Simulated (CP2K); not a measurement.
# PBE/TZV2P-MOLOPT-PBE-GTH (core potential) run of C2H9NSi (SMILES CN(C)[SiH3])

What is the energy change on altering one bond length of C2H9NSi at PBE/TZV2P-MOLOPT-PBE-GTH (core potential)? 

The results are computed with CP2K 2026.2.

### 1 The structure to begin with

The species is C2H9NSi (13 atoms), meant as a singlet with charge 0. SMILES: `CN(C)[SiH3]`. Geometry: relaxed at PBE0-D4/def2-TZVP.

Bond lengths: C1–N2 1.442 Å, N2–C3 1.442 Å, N2–Si4 1.717 Å, C1–H5 1.101 Å, C1–H6 1.097 Å, C1–H7 1.092 Å, C3–H8 1.097 Å, C3–H9 1.101 Å, C3–H10 1.092 Å, Si4–H11 1.497 Å, Si4–H12 1.487 Å, Si4–H13 1.487 Å. Some angles: C1–N2–C3 113.7°, C1–N2–Si4 120.9°, C3–N2–Si4 120.9°, N2–C1–H5 112.8°, N2–C1–H6 110.4°, N2–C1–H7 110.5°, N2–C3–H8 110.4°, N2–C3–H9 112.8°, N2–C3–H10 110.5°, N2–Si4–H11 115.3°.

### 2 The energy at PBE/TZV2P-MOLOPT-PBE-GTH (core potential)

Input file gas.inp:

```
&GLOBAL
   PROJECT_NAME gas
   RUN_TYPE ENERGY
   PRINT_LEVEL MEDIUM
&END GLOBAL
&FORCE_EVAL
   METHOD Quickstep
   &DFT
      BASIS_SET_FILE_NAME BASIS_MOLOPT_UZH
      POTENTIAL_FILE_NAME POTENTIAL_UZH
      CHARGE 0
      MULTIPLICITY 1
      ! Quickstep
      &QS
         METHOD GPW
         EPS_DEFAULT 1.0E-10
      &END QS
      ! real-space grids
      &MGRID
         CUTOFF 400
         REL_CUTOFF 50
         NGRIDS 4
      &END MGRID
      ! cluster boundary conditions
      &POISSON
         PERIODIC NONE
         POISSON_SOLVER MULTIPOLE
      &END POISSON
      ! SCF settings
      &SCF
         SCF_GUESS ATOMIC
         EPS_SCF 1.0E-06
         MAX_SCF 150
         ADDED_MOS 3
         &DIAGONALIZATION
            ALGORITHM STANDARD
         &END DIAGONALIZATION
         &MIXING
            METHOD BROYDEN_MIXING
            ALPHA 0.3
            NBUFFER 8
         &END MIXING
      &END SCF
      &XC
         &XC_FUNCTIONAL PBE
         &END XC_FUNCTIONAL
      &END XC
      &PRINT
         &MOMENTS
            PERIODIC F
            REFERENCE COM
            MAX_MOMENT 1
         &END MOMENTS
         &MO ON
            ENERGIES T
            OCCUPATION_NUMBERS T
            NDIGITS 6
            &EACH
               QS_SCF 0
            &END EACH
            ADD_LAST NUMERIC
         &END MO
         &HIRSHFELD OFF
         &END HIRSHFELD
      &END PRINT
   &END DFT
   &SUBSYS
      ! vacuum box
      &CELL
         ABC [angstrom] 10.7 11.3 9.8
         PERIODIC NONE
      &END CELL
      &COORD
         C      4.501400     6.843400     4.478500
         N      5.290500     5.893300     5.222800
         C      6.612100     6.368700     5.549600
         Si     4.950400     4.211500     5.147800
         H      4.938700     7.084400     3.497400
         H      4.407300     7.783400     5.036500
         H      3.494100     6.455600     4.310500
         H      6.552200     7.301000     6.124900
         H      7.224900     6.570200     4.657500
         H      7.141900     5.635200     6.161600
         H      5.423500     3.516600     3.908800
         H      3.475100     4.039600     5.212900
         H      5.620400     3.557200     6.302600
      &END COORD
      &KIND C
         BASIS_SET TZV2P-MOLOPT-PBE-GTH-q4
         POTENTIAL GTH-PBE-q4
      &END KIND
      &KIND N
         BASIS_SET TZV2P-MOLOPT-PBE-GTH-q5
         POTENTIAL GTH-PBE-q5
      &END KIND
      &KIND Si
         BASIS_SET TZV2P-MOLOPT-PBE-GTH-q4
         POTENTIAL GTH-PBE-q4
      &END KIND
      &KIND H
         BASIS_SET TZV2P-MOLOPT-PBE-GTH-q1
         POTENTIAL GTH-PBE-q1
      &END KIND
   &END SUBSYS
&END FORCE_EVAL
```

On the command line:

```
$ OMP_NUM_THREADS=1 cp2k.psmp -i gas.inp -o gas.out
```

Output:

```text
CP2K| version string:                                       CP2K version 2026.2
[...]
 GLOBAL| Method name                                                        CP2K
[...]
 GLOBAL| Run type                                                         ENERGY
[...]
 DFT| Spin restricted Kohn-Sham (RKS) calculation                            RKS
 DFT| Multiplicity                                                             1
[...]
 DFT| Charge                                                                   0
[...]
 FUNCTIONAL| PBE:
 QS| Method:                                                                 GPW
[...]
 QS| Density cutoff [a.u.]:                                                200.0
[...]
 QS| Relative density cutoff [a.u.]:                                        25.0
[...]
                             - Atoms:                                         13
[...]
                             - Spherical basis functions:                    242
[...]
 Number of electrons:                                                         26
[...]
     1 NoMix/Diag. 0.30E+00    1.1     0.80664484       -30.0019727945 -3.00E+01
[...]
    23 Broy./Diag. 0.30E+00    1.4     0.00000061       -30.5866925010  1.60E-06
  *** SCF run converged in    23 steps ***
[...]
  Overlap energy of the core charge distribution:               0.00000165116492
  Self energy of the core charge distribution:                -74.42607009772466
  Core Hamiltonian energy:                                     22.55039049700514
  Hartree energy:                                              31.79218332361488
  Exchange-correlation energy:                                -10.50319787505291
  Total energy:                                               -30.58669250099263
[...]
                     Mulliken Population Analysis
 #  Atom  Element  Kind  Atomic population                           Net charge
       1     C        1          3.634894                              0.365106
       2     N        2          5.566225                             -0.566225
       3     C        1          3.634345                              0.365655
       4     Si       3          3.550831                              0.449169
       5     H        4          1.052988                             -0.052988
       6     H        4          1.046326                             -0.046326
       7     H        4          1.050875                             -0.050875
       8     H        4          1.046397                             -0.046397
       9     H        4          1.053252                             -0.053252
      10     H        4          1.051354                             -0.051354
      11     H        4          1.107337                             -0.107337
      12     H        4          1.102482                             -0.102482
[...]
  Dipole moment [Debye]
    X=  0.3005384E+00 Y=  0.9872486E+00 Z= -0.1743254E+00  Total=      1.0466005
 ENERGY| Total FORCE_EVAL ( QS ) energy [hartree]            -30.586692500992630
[...]
```

It took 33 s on 1 thread of AMD EPYC 9B45 (Zen 5), shared host; peak memory 1.6 GiB.

### 3 The distorted shape at the same level

Input file calc.inp:

```
&FORCE_EVAL
   METHOD QS
   &DFT
      BASIS_SET_FILE_NAME BASIS_MOLOPT_UZH
      POTENTIAL_FILE_NAME POTENTIAL_UZH
      CHARGE 0
      MULTIPLICITY 1
      ! Quickstep
      &QS
         METHOD GPW
         EPS_DEFAULT 1.0E-10
      &END QS
      &MGRID
         CUTOFF 400
         REL_CUTOFF 50
         NGRIDS 4
      &END MGRID
      ! isolated system
      &POISSON
         PERIODIC NONE
         POISSON_SOLVER MULTIPOLE
      &END POISSON
      ! SCF settings
      &SCF
         SCF_GUESS ATOMIC
         EPS_SCF 1.0E-06
         MAX_SCF 80
         ADDED_MOS 5
         &DIAGONALIZATION
            ALGORITHM STANDARD
         &END DIAGONALIZATION
         &MIXING
            METHOD PULAY_MIXING
            ALPHA 0.3
            NBUFFER 4
         &END MIXING
      &END SCF
      &XC
         &XC_FUNCTIONAL PBE
         &END XC_FUNCTIONAL
      &END XC
      &PRINT
         &MOMENTS
            PERIODIC F
            REFERENCE COM
            MAX_MOMENT 1
         &END MOMENTS
         &MO ON
            ENERGIES T
            OCCUPATION_NUMBERS T
            NDIGITS 6
            &EACH
               QS_SCF 0
            &END EACH
            ADD_LAST NUMERIC
         &END MO
         &HIRSHFELD OFF
         &END HIRSHFELD
      &END PRINT
   &END DFT
   ! structure
   &SUBSYS
      &CELL
         ABC [angstrom] 11.1 11.3 9.8
         PERIODIC NONE
      &END CELL
      &COORD
         C      4.548212     6.843400     4.478500
         N      5.337312     5.893300     5.222800
         C      6.658912     6.368700     5.549600
         Si     4.997212     4.211500     5.147800
         H      4.985511     7.084400     3.497400
         H      4.454112     7.783400     5.036500
         H      3.540912     6.455600     4.310500
         H      6.599012     7.301000     6.124900
         H      7.578088     6.670942     4.211484
         H      7.188712     5.635200     6.161600
         H      5.470312     3.516600     3.908800
         H      3.521912     4.039600     5.212900
         H      5.667212     3.557200     6.302600
      &END COORD
      &KIND C
         BASIS_SET TZV2P-MOLOPT-PBE-GTH-q4
         POTENTIAL GTH-PBE-q4
      &END KIND
      &KIND N
         BASIS_SET TZV2P-MOLOPT-PBE-GTH-q5
         POTENTIAL GTH-PBE-q5
      &END KIND
      &KIND Si
         BASIS_SET TZV2P-MOLOPT-PBE-GTH-q4
         POTENTIAL GTH-PBE-q4
      &END KIND
      &KIND H
         BASIS_SET TZV2P-MOLOPT-PBE-GTH-q1
         POTENTIAL GTH-PBE-q1
      &END KIND
   &END SUBSYS
&END FORCE_EVAL
&GLOBAL
   PROJECT_NAME calc
   RUN_TYPE ENERGY
   PRINT_LEVEL MEDIUM
&END GLOBAL
```

On the command line:

```
$ OMP_NUM_THREADS=1 cp2k.psmp -i calc.inp -o calc.out
```

Output, shortened:

```text
CP2K| version string:                                       CP2K version 2026.2
[...]
 GLOBAL| Method name                                                        CP2K
[...]
 GLOBAL| Run type                                                         ENERGY
[...]
 DFT| Spin restricted Kohn-Sham (RKS) calculation                            RKS
 DFT| Multiplicity                                                             1
[...]
 DFT| Charge                                                                   0
[...]
 FUNCTIONAL| PBE:
 QS| Method:                                                                 GPW
[...]
 QS| Density cutoff [a.u.]:                                                200.0
[...]
 QS| Relative density cutoff [a.u.]:                                        25.0
[...]
                             - Atoms:                                         13
[...]
                             - Spherical basis functions:                    242
[...]
 Number of electrons:                                                         26
[...]
     1 NoMix/Diag. 0.30E+00    1.0     0.77660891       -29.9224911518 -2.99E+01
[...]
    28 Pulay/Diag. 0.30E+00    1.2     0.00000095       -30.5254317464 -2.17E-06
  *** SCF run converged in    28 steps ***
[...]
  Overlap energy of the core charge distribution:               0.00000141161940
  Self energy of the core charge distribution:                -74.42607009772466
  Core Hamiltonian energy:                                     22.22027872747438
  Hartree energy:                                              32.05059119907590
  Exchange-correlation energy:                                -10.37023298680171
  Total energy:                                               -30.52543174635668
[...]
                     Mulliken Population Analysis
 #  Atom  Element  Kind  Atomic population                           Net charge
       1     C        1          3.631042                              0.368958
       2     N        2          5.584129                             -0.584129
       3     C        1          3.681300                              0.318700
       4     Si       3          3.548440                              0.451560
[...]
  Dipole moment [Debye]
    X= -0.7369272E+00 Y=  0.5300291E+00 Z=  0.3752671E+00  Total=      0.9822515
 ENERGY| Total FORCE_EVAL ( QS ) energy [hartree]            -30.525431746356677
[...]
```

It took 35 s on 1 thread of AMD EPYC 9B45 (Zen 5), shared host; peak memory 1.3 GiB.

### 4 Outcome

At PBE/TZV2P-MOLOPT-PBE-GTH (core potential):

| quantity | value |
| --- | --- |
| first shape: total energy | -30.58669 Eh |
| first shape: dipole moment | 1.05 D |
| first shape: HOMO energy | -5.05 eV |
| first shape: LUMO energy | -0.23 eV |
| first shape: HOMO–LUMO gap | 4.82 eV |
| distorted shape: total energy | -30.52543 Eh |
| distorted shape: dipole moment | 0.98 D |
| distorted shape: HOMO energy | -5.32 eV |
| distorted shape: LUMO energy | -0.86 eV |
| distorted shape: HOMO–LUMO gap | 4.46 eV |
| energy change with the C3–H9 bond stretched from 1.101 to 1.651 Å | 1.667 eV |

In words: With the C3–H9 bond stretched from 1.101 to 1.651 Å the energy rises by 1.67 eV (161 kJ/mol). The first shape isn't relaxed at this level, so the change isn't measured from a minimum.
